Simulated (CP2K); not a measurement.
# C3H6OSi (SMILES COC1=C[SiH2]1): a chain of runs, part 2 of 2

CP2K 2026.2. The steps go on from the part before.

## Step 5: Energy and forces at MNDOD (run 4)

molecule.inp

```
&FORCE_EVAL
  METHOD QUICKSTEP
  &DFT
    &QS
      METHOD MNDOD
      EPS_DEFAULT 1.0E-10
      &SE
        &COULOMB
          CUTOFF [angstrom] 50
          RC_RANGE [angstrom] 0
        &END
        &EXCHANGE
          CUTOFF [angstrom] 50
          RC_RANGE [angstrom] 0
        &END
      &END
    &END
    &POISSON
      PERIODIC NONE
      POISSON_SOLVER ANALYTIC
    &END
    &SCF
      SCF_GUESS ATOMIC
      EPS_SCF 1.0E-07
      MAX_SCF 150
      &DIAGONALIZATION
        ALGORITHM STANDARD
      &END
      &MIXING
        METHOD DIRECT_P_MIXING
        ALPHA 0.4
      &END
    &END
    &PRINT
      &MOMENTS
        PERIODIC F
        REFERENCE COM
        MAX_MOMENT 1
      &END
      &MO ON
        ENERGIES T
        OCCUPATION_NUMBERS T
        NDIGITS 6
        &EACH
          QS_SCF 0
        &END
        ADD_LAST NUMERIC
      &END
      &HIRSHFELD OFF
      &END
    &END
  &END
  &SUBSYS
    &CELL
      ABC 14.8 14 13.7
      PERIODIC NONE
    &END
    &COORD
      SCALED T
      C    0.38621892   0.41218643   0.42021715
      O    0.43114392   0.43451000   0.50816533
      C    0.50260378   0.48578721   0.49558942
      C    0.56745405   0.52811143   0.55744270
      Si   0.59406486   0.55188929   0.42724562
      H    0.33669459   0.35720357   0.43745219
      H    0.43366622   0.38543714   0.36537263
      H    0.35158176   0.47509786   0.39092153
      H    0.57926892   0.53271429   0.63462737
      H    0.57270405   0.64279643   0.38077701
      H    0.66330541   0.49835929   0.37490109
    &END
  &END
  &PRINT
    &FORCES ON
    &END
  &END
&END

&GLOBAL
  PROJECT_NAME molecule
  RUN_TYPE ENERGY_FORCE
  PRINT_LEVEL MEDIUM
&END
```

On the command line:

```console
$ OMP_NUM_THREADS=1 cp2k.psmp -i molecule.inp -o molecule.out
```

The program printed:

```text
CP2K| version string:                                       CP2K version 2026.2
[...]
 GLOBAL| Method name                                                        CP2K
[...]
 GLOBAL| Run type                                                   ENERGY_FORCE
[...]
                             - Atoms:                                         11
[...]
                             - Spherical basis functions:                     31
[...]
 Number of electrons:                                                         28
[...]
     1 P_Mix/Diag. 0.40E+00    0.0     0.75195718       -24.0109988838 -2.40E+01
[...]
    22 DIIS/Diag.  0.38E-07    0.0     0.00000006       -32.1316236907 -2.84E-14
  *** SCF run converged in    22 steps ***
  Core-core repulsion energy [eV]:                           1981.80198092971250
  Core Hamiltonian energy [eV]:                             -1364.13931416890023
  Two-electron integral energy [eV]:                        -2984.01722588378152
  Electronic energy [eV]:                                   -2856.14792711079099
  Total energy [eV]:                                         -874.34594618107849
  Atomic reference energy [eV]:                               875.69037740532417
  Heat of formation [kcal/mol]:                                31.00332300980415
[...]
 SE_DIPOLE| Moment [Debye]         -0.02738945      -0.14549499       1.98761688
 SE_DIPOLE| Derivative [a.u.]       0.00000000       0.00000000       0.00000000
 ENERGY| Total FORCE_EVAL ( QS ) energy [hartree]            -32.131623690664135
[...]
```

Run time: 0.51 s. Hardware: 1 thread of Arm Neoverse N1, shared host; peak memory 0.14 GiB.

## Step 6: Energy and gradient at MNDOD (run 5)

molecule.inp

```
&GLOBAL
  PROJECT molecule
  RUN_TYPE ENERGY_FORCE
  PRINT_LEVEL MEDIUM
&END GLOBAL

&FORCE_EVAL
  METHOD Quickstep
  &DFT
    # Quickstep
    &QS
      METHOD MNDOD
      EPS_DEFAULT 1.0E-10
      &SE
        &COULOMB
          CUTOFF [angstrom] 50
          RC_RANGE [angstrom] 0
        &END COULOMB
        &EXCHANGE
          CUTOFF [angstrom] 50
          RC_RANGE [angstrom] 0
        &END EXCHANGE
      &END SE
    &END QS
    &POISSON
      PERIODIC NONE
      POISSON_SOLVER ANALYTIC
    &END POISSON
    &SCF
      SCF_GUESS ATOMIC
      EPS_SCF 1.0E-07
      MAX_SCF 150
      &DIAGONALIZATION
        ALGORITHM STANDARD
      &END DIAGONALIZATION
      &MIXING
        METHOD DIRECT_P_MIXING
        ALPHA 0.4
      &END MIXING
    &END SCF
    # extra output
    &PRINT
      &MOMENTS
        PERIODIC F
        REFERENCE COM
        MAX_MOMENT 1
      &END MOMENTS
      &MO ON
        ENERGIES T
        OCCUPATION_NUMBERS T
        NDIGITS 6
        &EACH
          QS_SCF 0
        &END EACH
        ADD_LAST NUMERIC
      &END MO
      &HIRSHFELD OFF
      &END HIRSHFELD
    &END PRINT
  &END DFT
  &SUBSYS
    &CELL
      ABC 14.8 14 13.7
      PERIODIC NONE
    &END CELL
    &COORD
      SCALED T
      C    0.38621892   0.41218643   0.42021715
      O    0.43114392   0.43451000   0.50816533
      C    0.49951939   0.48377421   0.49264759
      C    0.56745405   0.52811143   0.55744270
      Si   0.59406486   0.55188929   0.42724562
      H    0.33669459   0.35720357   0.43745219
      H    0.43366622   0.38543714   0.36537263
      H    0.35158176   0.47509786   0.39092153
      H    0.57926892   0.53271429   0.63462737
      H    0.57270405   0.64279643   0.38077701
      H    0.66330541   0.49835929   0.37490109
    &END COORD
  &END SUBSYS
  &PRINT
    &FORCES ON
    &END FORCES
  &END PRINT
&END FORCE_EVAL
```

On the command line:

```console
$ OMP_NUM_THREADS=1 cp2k.psmp molecule.inp > molecule.out
```

The program printed:

```text
CP2K| version string:                                       CP2K version 2026.2
[...]
 GLOBAL| Method name                                                        CP2K
[...]
 GLOBAL| Run type                                                   ENERGY_FORCE
[...]
                             - Atoms:                                         11
[...]
                             - Spherical basis functions:                     31
[...]
 Number of electrons:                                                         28
[...]
     1 P_Mix/Diag. 0.40E+00    0.0     0.74966645       -23.9963126947 -2.40E+01
[...]
    18 DIIS/Diag.  0.70E-07    0.0     0.00000009       -32.1126794124 -9.81E-13
  *** SCF run converged in    18 steps ***
  Core-core repulsion energy [eV]:                           1984.91950835389071
  Core Hamiltonian energy [eV]:                             -1363.31399356748580
  Two-electron integral energy [eV]:                        -2990.87192187982646
  Electronic energy [eV]:                                   -2858.74995450739880
  Total energy [eV]:                                         -873.83044615350821
  Atomic reference energy [eV]:                               875.69037740532417
  Heat of formation [kcal/mol]:                                42.89103699479692
[...]
 SE_DIPOLE| Moment [Debye]          0.28454239       0.05316334       2.10962776
 SE_DIPOLE| Derivative [a.u.]       0.00000000       0.00000000       0.00000000
 ENERGY| Total FORCE_EVAL ( QS ) energy [hartree]            -32.112679412405832
[...]
```

It took 0.49 s on 1 thread of Arm Neoverse N1, shared host; peak memory 0.14 GiB.

## Step 7: Energy and gradient at MNDOD (run 6)

run.inp

```
&FORCE_EVAL
 METHOD QUICKSTEP
 &DFT
  CHARGE 0
  MULTIPLICITY 1
  &QS
   METHOD MNDOD
   EPS_DEFAULT 1.0E-10
   &SE
    &COULOMB
     CUTOFF [angstrom] 50
     RC_RANGE [angstrom] 0
    &END COULOMB
    &EXCHANGE
     CUTOFF [angstrom] 50
     RC_RANGE [angstrom] 0
    &END EXCHANGE
   &END SE
  &END QS
  &POISSON
   PERIODIC NONE
   POISSON_SOLVER ANALYTIC
  &END POISSON
  &SCF
   SCF_GUESS ATOMIC
   EPS_SCF 1.0E-07
   MAX_SCF 150
   &DIAGONALIZATION
    ALGORITHM STANDARD
   &END DIAGONALIZATION
   &MIXING
    METHOD DIRECT_P_MIXING
    ALPHA 0.4
   &END MIXING
  &END SCF
  # extra output
  &PRINT
   &MOMENTS
    PERIODIC F
    REFERENCE COM
    MAX_MOMENT 1
   &END MOMENTS
   &MO ON
    ENERGIES T
    OCCUPATION_NUMBERS T
    NDIGITS 6
    &EACH
     QS_SCF 0
    &END EACH
    ADD_LAST NUMERIC
   &END MO
   &HIRSHFELD OFF
   &END HIRSHFELD
  &END PRINT
 &END DFT
 &SUBSYS
  &CELL
   ABC [angstrom] 14.8 14 13.7
   PERIODIC NONE
  &END CELL
  &COORD
   SCALED T
   C    0.38621892   0.41218643   0.42021715
   O    0.43114392   0.43451000   0.50816533
   C    0.49334142   0.47974221   0.48675511
   C    0.56745405   0.52811143   0.55744270
   Si   0.59406486   0.55188929   0.42724562
   H    0.33669459   0.35720357   0.43745219
   H    0.43366622   0.38543714   0.36537263
   H    0.35158176   0.47509786   0.39092153
   H    0.57926892   0.53271429   0.63462737
   H    0.57270405   0.64279643   0.38077701
   H    0.66330541   0.49835929   0.37490109
  &END COORD
 &END SUBSYS
 &PRINT
  &FORCES ON
  &END FORCES
 &END PRINT
&END FORCE_EVAL
&GLOBAL
 PROJECT_NAME run
 RUN_TYPE ENERGY_FORCE
 PRINT_LEVEL MEDIUM
&END GLOBAL
```

On the command line:

```console
$ OMP_NUM_THREADS=1 cp2k.psmp -i run.inp -o run.out
```

The program printed:

```text
CP2K| version string:                                       CP2K version 2026.2
[...]
 GLOBAL| Method name                                                        CP2K
[...]
 GLOBAL| Run type                                                   ENERGY_FORCE
[...]
                             - Atoms:                                         11
[...]
                             - Spherical basis functions:                     31
[...]
 Number of electrons:                                                         28
[...]
     1 P_Mix/Diag. 0.40E+00    0.0     0.74806774       -23.9178063391 -2.39E+01
[...]
    19 DIIS/Diag.  0.26E-07    0.0     0.00000009       -32.0333867473 -4.97E-14
  *** SCF run converged in    19 steps ***
  Core-core repulsion energy [eV]:                           1992.89552762131348
  Core Hamiltonian energy [eV]:                             -1361.63194425994493
  Two-electron integral energy [eV]:                        -3005.87273273639039
  Electronic energy [eV]:                                   -2864.56831062813990
  Total energy [eV]:                                         -871.67278300682642
  Atomic reference energy [eV]:                               875.69037740532417
  Heat of formation [kcal/mol]:                                92.64793513620673
[...]
 SE_DIPOLE| Moment [Debye]          1.00848096       0.51527525       2.41506016
 SE_DIPOLE| Derivative [a.u.]       0.00000000       0.00000000       0.00000000
 ENERGY| Total FORCE_EVAL ( QS ) energy [hartree]            -32.033386747319234
[...]
```

Wall time 0.48 s (1 thread of Arm Neoverse N1, shared host); peak memory 0.14 GiB.

## Step 8: Results

This closing draws on all 2 parts.

| quantity | value |
| --- | --- |
| run 1, MNDOD: total energy | -32.08744 Eh |
| run 1, MNDOD: dipole moment | 1.99 D |
| run 1, MNDOD: HOMO energy | -10.06 eV |
| run 1, MNDOD: heat of formation at this unrelaxed shape | 58.7 kcal/mol |
| run 1, MNDOD: largest force on an atom | 18.090 eV/Å |
| run 2, MNDOD: total energy | -32.12103 Eh |
| run 2, MNDOD: dipole moment | 1.95 D |
| run 2, MNDOD: HOMO energy | -9.92 eV |
| run 2, MNDOD: heat of formation at this unrelaxed shape | 37.7 kcal/mol |
| run 2, MNDOD: largest force on an atom | 9.518 eV/Å |
| run 3, MNDOD: total energy | -32.13500 Eh |
| run 3, MNDOD: dipole moment | 1.94 D |
| run 3, MNDOD: HOMO energy | -9.50 eV |
| run 3, MNDOD: heat of formation at this unrelaxed shape | 28.9 kcal/mol |
| run 3, MNDOD: largest force on an atom | 2.135 eV/Å |
| run 4, MNDOD: total energy | -32.13162 Eh |
| run 4, MNDOD: HOMO energy | -9.06 eV |
| run 4, MNDOD: heat of formation at this unrelaxed shape | 31.0 kcal/mol |
| run 4, MNDOD: largest force on an atom | 5.581 eV/Å |
| run 5, MNDOD: total energy | -32.11268 Eh |
| run 5, MNDOD: dipole moment | 2.13 D |
| run 5, MNDOD: HOMO energy | -8.64 eV |
| run 5, MNDOD: heat of formation at this unrelaxed shape | 42.9 kcal/mol |
| run 5, MNDOD: largest force on an atom | 12.330 eV/Å |
| run 6, MNDOD: total energy | -32.03339 Eh |
| run 6, MNDOD: dipole moment | 2.67 D |
